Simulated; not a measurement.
# AgRu: a trial structure relaxed, part 2 of 2

Where does this trial cell of AgRu go when cell and atoms are let free?

DFT PBE, scalar-relativistic, plane waves, PAW.

**5. Full relaxation**

The end of the coarse run is made exact in the group found at a tolerance of 0.06 Å and reduced to its primitive cell.

Input file input.yaml:

```yaml
crystal:
  lattice:
    - [3.8194156172, 0.0, 0.0]
    - [0.0, 3.8194156172, 0.0]
    - [0.0, 0.0, 2.4863412357]
  atoms:
    - { symbol: Ag, position: [0.0, 0.0, 0.0] }
    - { symbol: Ru, position: [0.5, 0.5, 0.0] }
basis:
  ecutwfc: 420
kpoints:
  mp_grid: { grid: [14, 14, 22] }
hamiltonian:
  xc: pbe
scf:
  occupations: { method: gaussian, width: 0.1 }
output:
  forces: true
  stress: true
  eigenvalues: true
relax:
  adjacent_minimum: "off"
  f_tol: 0.01
  max_steps: 80
  cell: { stress_tol: 0.05 }
```

Command:

```sh
$ dft run input.yaml --threads 1 --pin off --max-ram 2560MiB --backend cpu --events-out ev --progress --plain --runs-dir out
```

What it wrote (excerpt; [...] marks lines left out):

```text
Warning: RAYON_NUM_THREADS=1 ignored (pool sized by the plan → 1); use --threads N
[...]
Pseudopotentials: kind: paw
Pseudopotential: Ag, paw, valence charge 19, recommended cutoff 420 eV (normal), Ag.paw
Pseudopotential: Ru, paw, valence charge 16, recommended cutoff 420 eV (normal), Ru.paw
Functional definition: PBE
[...]
Crystal: 2 atoms, lattice volume = 36.271 Å³
Basis set: ecut = 420 eV, 705 PW (Γ), exchange–correlation on 54×54×36 points (8 copies of the dense FFT grid, shifted against one another)
Bands: 22, of which v1, the nominal top of the filled ones, is band 18 counted from 1 (17 counted from 0)
Symmetry: 16 space group operations
Space group: P4/mmm (ITA 123), of the structure as read, at distance tolerance 3.3e-5 Å
k-points: 432 of 4312
[...]
SCF iter   1: F=—  HF=-13466.681585 eV  |F-HF|=—  |Δ(HF+E_count)|=         —  Δρ=1.29e-2  dr2=3.60e-2  ethr=1.77e-3  ⟨swp⟩=4.6  Hψ=35860  notcnv=0
[...]
  atom   1  Ag     0.00000000     0.00000000     0.00000000
  atom   2  Ru     0.00000000     0.00000000     0.00000000
[...]
--- Stress (GPa, compression-positive) ---
       -0.012543       0.000000      -0.000000
        0.000000      -0.012543      -0.000000
       -0.000000      -0.000000      -0.033554
  P = ⅓ Tr σ = -0.0195 GPa (-0.195 kbar)
--- Band table (eV; the first three rows and the last of 432) ---
[... band rows left out ...]
[...]
--- Relaxed structure (3 steps of the walk, 3 accepted, 1 SCFs on fresh bases) ---
  F+E_penalty+E_count = -13466.67653809 eV   max|allowed force component| = 3.944e-30 eV/Å   (the final SCF, on the basis selected at the relaxed cell)
  cell:  # Å, volume = 36.2545 Å³
    - [3.816900969145234, -1.1111070048600582e-34, 1.3333284058320697e-33]
    - [-1.1111070048600582e-34, 3.816900969145234, -1.3333284058320697e-33]
    - [8.679624655723418e-34, -8.679624655723418e-34, 2.488514564240726]
  atoms:
    - { symbol: Ag, position: [7.878863783646406e-37, 4.412163718841987e-35, 1.550832873684287e-35] }
    - { symbol: Ru, position: [0.5, 0.5, -1.550832873684287e-35] }
```

Wall time 35 s (1 thread of INTEL XEON PLATINUM 8581C at 2.30GHz (Emerald Rapids), shared host); peak memory 0.62 GiB.

The steps of the relaxation:

| step | E - E(step 1) (eV/cell) | largest force component (eV/Å) | pressure (GPa) | volume (Å³) |
| --- | --- | --- | --- | --- |
| 1 | 0.0000 | 0.0000 | -0.03 | 36.27 |
| 2 | -0.0001 | 0.0000 | 0.07 | 36.23 |
| 3 | -0.0001 | 0.0000 | -0.02 | 36.25 |
| 4 | -0.0001 | 0.0000 | -0.02 | 36.25 |

Step 1 is the start. Step 4 repeats the geometry before it on a plane-wave basis chosen anew for that cell, so its energy need not be comparable with the rows above.

|  | before | after | change |
| --- | --- | --- | --- |
| a (Å) | 3.819 | 3.817 | -0.1 % |
| b (Å) | 3.819 | 3.817 | -0.1 % |
| c (Å) | 2.486 | 2.489 | +0.1 % |
| volume (Å³/atom) | 18.14 | 18.13 | 0.0 % |
| shortest distance (Å) | 2.486 | 2.489 | +0.1 % |
| space group (0.01 Å) | P4/mmm | P4/mmm | same |

The run keeps the 16 symmetry operations of the start, so it could not have lowered the symmetry.

**6. The same system, input altered**

input.yaml: that of step 5 with these lines changed.

```diff
@@ -2,5 +2,5 @@
   lattice:
-    - [3.8194156172, 0.0, 0.0]
-    - [0.0, 3.8194156172, 0.0]
-    - [0.0, 0.0, 2.4863412357]
+    - [3.05553249, 0.0, 0.0]
+    - [0.0, 3.05553249, 0.0]
+    - [0.0, 0.0, 1.98907299]
   atoms:
@@ -16,6 +16,7 @@
   occupations: { method: gaussian, width: 0.1 }
+  max_iter: 80
 output:
   forces: true
+  eigenvalues: true
   stress: true
-  eigenvalues: true
 relax:
```

Command:

```sh
$ dft run input.yaml --threads 1 --pin off --max-ram 2560MiB --backend cpu --events-out ev --progress --plain --runs-dir out
```

What it wrote (excerpt; [...] marks lines left out):

```text
Warning: RAYON_NUM_THREADS=1 ignored (pool sized by the plan → 1); use --threads N
[...]
[... 4 set-up lines as earlier in the session ...]
[...]
Crystal: 2 atoms, lattice volume = 18.571 Å³
Basis set: ecut = 420 eV, 351 PW (Γ), exchange–correlation on 48×48×30 points (8 copies of the dense FFT grid, shifted against one another)
Bands: 22, of which v1, the nominal top of the filled ones, is band 18 counted from 1 (17 counted from 0)
[... 1 set-up line as earlier in the session ...]
Space group: P4/mmm (ITA 123), of the structure as read, at distance tolerance 2.6e-5 Å
k-points: 432 of 4312
[...]
SCF iter   1: F=—  HF=-13453.352845 eV  |F-HF|=—  |Δ(HF+E_count)|=         —  Δρ=4.30e-2  dr2=2.87e-1  ethr=1.77e-3  ⟨swp⟩=5.1  Hψ=39330  notcnv=0
[...]
  atom   2  Ru     0.00000000    -0.00000000     0.00000000
[...]
--- Stress (GPa, compression-positive) ---
       -0.001312       0.000000       0.000000
        0.000000      -0.001312       0.000000
        0.000000       0.000000      -0.001810
  P = ⅓ Tr σ = -0.0015 GPa (-0.015 kbar)
--- Band table (eV; the first three rows and the last of 432) ---
[... band rows left out ...]
[...]
--- Relaxed structure (15 steps of the walk, 15 accepted, 3 SCFs on fresh bases) ---
  F+E_penalty+E_count = -13466.67653905 eV   max|allowed force component| = 2.524e-29 eV/Å   (the final SCF, on the basis selected at the relaxed cell)
  cell:  # Å, volume = 36.2498 Å³
    - [3.816792433629058, 3.0138777487193564e-33, 1.6602282013749602e-32]
    - [-1.65277166865255e-33, 3.816792433629058, -3.770819395287121e-33]
    - [1.0952353555907397e-32, -2.454706351145278e-33, 2.488336034956568]
  atoms:
    - { symbol: Ag, position: [-3.955589722809578e-35, 1.1795213081243109e-35, 2.93124083901946e-36] }
    - { symbol: Ru, position: [0.49999999999999994, 0.49999999999999994, -2.931240839019015e-36] }
```

Wall time 2.2 min (1 thread of INTEL XEON PLATINUM 8581C at 2.30GHz (Emerald Rapids), shared host); peak memory 0.57 GiB.

**7. Can this result be trusted?**

This run ends as converged. That alone doesn't make the input a sound one.

The structure is squeezed far below its natural size. The shortest distance in the input is 1.99 Å.

Remedy: use the intended lattice or bond lengths.

```tsv
run	ending	energy change	pressure (GPa)	gap (eV)	force (eV/Å)	cycles	time
step 5	converged	0	0.0	0.00	0.00	-	35 s
altered	converged	0.0 meV/atom	0.0	0.00	0.00	-	2.2 min
```

Changing the structure hardly moves the energy: 0.0 meV/atom. The relaxation brings both starts to the same end. Cost: 2.2 min against 35 s.

**8. What came out**

The summary covers parts 1 to 2. Changes of volume or cell count from the first structure of part 1.

| quantity | value |
| --- | --- |
| symmetry at the end (tolerance 0.05 Å) | space group P4/mmm (No. 123) |
| conventional cell | a = 3.817 Å, b = 3.817 Å, c = 2.489 Å, α = 90.00°, β = 90.00°, γ = 90.00° |
| volume | 18.13 Å³/atom |
| energy over the elements | +1.29 eV/atom |
| gap on the mesh | none (metal) |

In words: The space group P4/mmm (No. 123) is kept, and the volume per atom shrinks by 4.5 % from the first guess. With a positive formation energy it can't be a ground state. No finished test with a distortion of lower symmetry is shown, so the end may be a saddle point. Other magnetic orders were not searched.
